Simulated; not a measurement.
# One shape, several levels: triplet InF

Aim: a comparison of 6 runs (U-revPBE/STO-3G, U-wB97X/STO-3G, UMP2/STO-3G, UBCCD(T)/STO-3G, UCCSDT/STO-3G, UCCSD/STO-3G) of triplet InF. 

Program for the calculation: unnamed code.

45 further runs of the same task are left out: 5 that didn't finish, 40 set aside as unsound or not needed.

### Step 1. Starting point

InF has 2 atoms, charge 0, and is taken as a triplet. SMILES of the parent species: `[F][In]`. The shape comes from GFN2-xTB, which is rough for such elements, and wasn't checked as a minimum. That shape belongs to the parent species and isn't relaxed for this state.

Bond lengths: F1–In2 2.025 Å.

### Step 2. A single-point energy at U-revPBE/STO-3G (run 1)

Input file run.yaml:

```yaml
crystal:
  periodic: [false, false, false]
  atoms:
    - {symbol: F, position_ang: [0.000000, 0.000000, 0.000000]}
    - {symbol: In, position_ang: [0.000000, 0.000000, 2.025490]}
basis:
  gaussian:
    orbitals: STO-3G
magnetization:
  spin_polarized: true
  initial_magnetization: 2
hamiltonian:
  xc: {name: revPBE}
accuracy: high
```

The run is started by

```bash
$ dft run run.yaml --threads 1 --pin off --max-ram 2610MiB --events-out events.jsonl --progress --plain --runs-dir runs
```

The program printed:

```text
Warning: RAYON_NUM_THREADS=1 ignored (pool sized by the plan → 1); use --threads N
Functional definition: revPBE
  name "revPBE"
  parameter kappa = 1.245
  parameter beta = 0.06672455060314922
  exchange = pbe_x(kappa = kappa, mu = beta*pi^2/3)
  correlation = pbe_c(beta = beta)
564 factors; integrals over basis functions are off by at most 4.4e-9 eV
mean field evaluation 1: about -157350.9101 eV, gradient 1.8e1 eV
mean field evaluation 2: about -157260.5758 eV, gradient 1.0e2 eV
mean field evaluation 4: about -157356.2189 eV, gradient 4.2e0 eV
mean field evaluation 8: about -157356.4097 eV, gradient 9.3e-2 eV
mean field evaluation 16: about -157356.4098 eV, gradient 1.2e-5 eV
mean field evaluation 32: about -157354.5169 eV, gradient 3.1e-1 eV
mean field evaluation 64: about -157354.4886 eV, gradient 1.9e0 eV
mean field evaluation 96: about -157356.2653 eV, gradient 2.8e0 eV
mean field -157356.40984827 eV, -5782.7414019185 hartree, gradient 1.9e-8 eV, S^2 2.003454; 8 other end points of the search recorded, 0 dependent functions left out
reference -157356.40985034 eV, -5782.7414019945 hartree; 30, 28 occupied and 2, 4 virtual orbitals, 564 factors
Total energy: -157356.40985034 eV, -5782.7414019945 hartree
```

Run time: 6.9 s. Hardware: 1 thread of Arm Neoverse V2, shared host; peak memory 0.12 GiB.

### Step 3. The energy at U-wB97X/STO-3G (run 2)

Input file run.yaml:

```yaml
crystal:
  periodic: [false, false, false]
  atoms:
    - {symbol: F, position_ang: [0.000000, 0.000000, 0.000000]}
    - {symbol: In, position_ang: [0.000000, 0.000000, 2.025490]}
basis:
  gaussian: {orbitals: STO-3G}
magnetization: {spin_polarized: true, initial_magnetization: 2}
hamiltonian: {xc: {name: wB97X}}
accuracy: high
```

The run is started by

```bash
$ dft run run.yaml --threads 1 --pin off --max-ram 2610MiB --events-out events.jsonl --progress --plain --runs-dir runs
```

The program printed:

```text
Warning: RAYON_NUM_THREADS=1 ignored (pool sized by the plan → 1); use --threads N
Functional definition: wB97X
  name "wB97X"
  parameter omega = 0.3/bohr
  parameter cx = 0.157706
  parameter cx1 = 0.726479
  parameter cx2 = 1.04760
  parameter cx3 = -5.70635
  parameter cx4 = 13.2794
  parameter css1 = -4.33879
  parameter css2 = 18.2308
  parameter css3 = -31.7430
  parameter css4 = 17.2901
  parameter cos1 = 2.37031
  parameter cos2 = -11.3995
  parameter cos3 = 6.58405
  parameter cos4 = -3.78132
  exchange = spin_sum(e_x_unif_sr(omega)*poly(b97_u_x, 1 - cx, cx1, cx2, cx3, cx4)) + cx*exact_x_sr(omega)
      + exact_x_lr(omega)
  correlation = spin_sum(e_c_pw_same_spin*poly(b97_u_same, 1, css1, css2, css3, css4))
      + integral(e_c_pw_opposite_spin*poly(b97_u_opposite, 1, cos1, cos2, cos3, cos4))
564 factors; integrals over basis functions are off by at most 4.4e-9 eV
114 factors; integrals over basis functions are off by at most 5.9e-10 eV
mean field evaluation 1: about -157368.6856 eV, gradient 8.9e0 eV
mean field evaluation 2: about -157368.8122 eV, gradient 1.1e1 eV
mean field evaluation 4: about -157369.8386 eV, gradient 6.5e-1 eV
mean field evaluation 8: about -157369.8147 eV, gradient 2.2e-2 eV
mean field evaluation 16: about -157369.8147 eV, gradient 3.9e-5 eV
mean field -157369.81468373 eV, -5783.2340205354 hartree, gradient 2.3e-8 eV, S^2 2.005398; 1 other end points of the search recorded, 0 dependent functions left out
reference -157369.81468301 eV, -5783.2340205091 hartree; 30, 28 occupied and 2, 4 virtual orbitals, 564 factors
Total energy: -157369.81468301 eV, -5783.2340205091 hartree
```

It took 11 s on 1 thread of Arm Neoverse V2, shared host; peak memory 0.35 GiB.

Runs 3 to 5 aren't shown in full; the table further down has their settings and results.

### Step 4. The energy at UCCSD/STO-3G (run 6)

Input file run.yaml:

```yaml
crystal:
  periodic: [false, false, false]
  atoms:
    - {symbol: F, position_ang: [0.000000, 0.000000, 0.000000]}
    - {symbol: In, position_ang: [0.000000, 0.000000, 2.025490]}
basis:
  gaussian:
    orbitals: STO-3G
magnetization:
  spin_polarized: true
  initial_magnetization: 2
correlation:
  method: ccsd
  frozen_orbitals: {F: 1, In: 18}
accuracy: high
scf:
  omitted_lower_state_checks: [cluster_reference, increment]
```

The run is started by

```bash
$ dft run run.yaml --threads 1 --pin off --max-ram 2610MiB --events-out events.jsonl --progress --plain --runs-dir runs
```

The program printed:

```text
Warning: RAYON_NUM_THREADS=1 ignored (pool sized by the plan → 1); use --threads N
Functional definition: HF
  name "HF"
  exchange = exact_x
  correlation = 0
these checks for a lower state are left out or cut short: cluster_reference, increment
564 factors; integrals over basis functions are off by at most 4.4e-9 eV
mean field evaluation 1: about -157301.8717 eV, gradient 9.3e0 eV
mean field evaluation 2: about -157301.9387 eV, gradient 9.3e0 eV
mean field evaluation 4: about -157303.3416 eV, gradient 1.4e0 eV
mean field evaluation 8: about -157303.3966 eV, gradient 6.2e-2 eV
mean field evaluation 16: about -157297.1396 eV, gradient 2.2e1 eV
mean field evaluation 32: about -157301.9297 eV, gradient 9.3e-5 eV
mean field evaluation 64: about -157303.3742 eV, gradient 7.0e-1 eV
mean field evaluation 96: about -157301.9297 eV, gradient 6.2e-4 eV
mean field evaluation 128: about -157303.3291 eV, gradient 2.3e-1 eV
mean field -157303.39458849 eV, -5780.7931270567 hartree, gradient 4.8e-8 eV, S^2 2.026430; 12 other end points of the search recorded, 0 dependent functions left out
19 core orbitals not correlated: weight in the atoms' cores, before any rotation towards them, 1.000 or more for the frozen orbitals, at most 0.000 for the correlated occupied ones
reference -157303.39458849 eV, -5780.7931270567 hartree; 11, 9 occupied and 2, 4 virtual orbitals, 564 factors
second order -0.78191189 eV of doubles, -0.00000000 eV of singles
cycle   1  -0.90562912 eV  change   -1.2e-1 eV  update   9.3e-2
cycle   2  -1.07529811 eV  change   -1.7e-1 eV  update   4.2e-2
cycle   3  -1.17744258 eV  change   -1.0e-1 eV  update   3.0e-2
cycle   4  -1.17695552 eV  change    4.9e-4 eV  update   7.6e-3
cycle   5  -1.17939638 eV  change   -2.4e-3 eV  update   4.2e-3
cycle   6  -1.18401192 eV  change   -4.6e-3 eV  update   1.9e-3
cycle   7  -1.18311534 eV  change    9.0e-4 eV  update   8.4e-4
cycle   8  -1.18202635 eV  change    1.1e-3 eV  update   3.6e-4
cycle   9  -1.18241225 eV  change   -3.9e-4 eV  update   2.1e-4
cycle  10  -1.18243961 eV  change   -2.7e-5 eV  update   8.4e-5
cycle  11  -1.18243624 eV  change    3.4e-6 eV  update   4.1e-5
cycle  12  -1.18243903 eV  change   -2.8e-6 eV  update   1.5e-5
cycle  13  -1.18245375 eV  change   -1.5e-5 eV  update   7.5e-6
cycle  14  -1.18245446 eV  change   -7.1e-7 eV  update   2.9e-6
cycle  15  -1.18245387 eV  change    5.9e-7 eV  update   1.3e-6
cycle  16  -1.18245359 eV  change    2.8e-7 eV  update   5.1e-7
cycle  17  -1.18245369 eV  change   -9.9e-8 eV  update   2.5e-7
cycle  18  -1.18245375 eV  change   -5.9e-8 eV  update   1.1e-7
cycle  19  -1.18245375 eV  change   -5.3e-9 eV  update   5.8e-8
cycle  20  -1.18245372 eV  change    3.5e-8 eV  update   3.3e-8
cycle  21  -1.18245310 eV  change    6.2e-7 eV  update   1.5e-7
cycle  22  -1.18245281 eV  change    2.9e-7 eV  update   8.2e-8
cycle  23  -1.18245278 eV  change    2.6e-8 eV  update   2.1e-8
cycle  24  -1.18245278 eV  change    2.3e-9 eV  update   1.1e-8
cycle  25  -1.18245278 eV  change   6.8e-10 eV  update   4.6e-9
cycle  26  -1.18245278 eV  change   6.7e-10 eV  update   1.6e-9
Total energy: -157304.57704127 eV, -5780.8365813949 hartree
Checks for a lower state left out: cluster_reference, increment
```

It took 2.1 s on 1 thread of Arm Neoverse V2, shared host; peak memory 0.1 GiB.

### Step 5. The series

```csv
run,level,frozen core orbitals,energy (Eh),⟨S²⟩,wall time
1,U-revPBE/STO-3G,–,-5782.741402,2.003,6.9 s
2,U-wB97X/STO-3G,–,-5783.234021,2.005,11 s
3,UMP2/STO-3G,19,-5780.821862,2.026,1.9 s
4,UBCCD(T)/STO-3G,19,-5780.840389,2.026,2.3 s
5,UCCSDT/STO-3G,19,-5780.842594,2.026,2.8 s
6,UCCSD/STO-3G,19,-5780.836581,2.026,2.1 s
```

### Step 6. Outcome

```
                                           quantity           value
                                run 6: total energy  -5780.83658 Eh
run 6: correlation energy (19 core orbitals frozen)       -43.5 mEh
           run 6: ⟨S²⟩ of the reference determinant           2.026
                               run 6: T1 diagnostic           0.024
```

**Reading.** Totals of different functionals can't be ranked against each other. In runs 1, 2, 3, 4, 5, 6 the basis is minimal, so the values are rough. In runs 1, 2, 3, 4, 5, 6 relativity is left out where basis or elements ask for it. All runs together took 27 s, the longest 11 s.
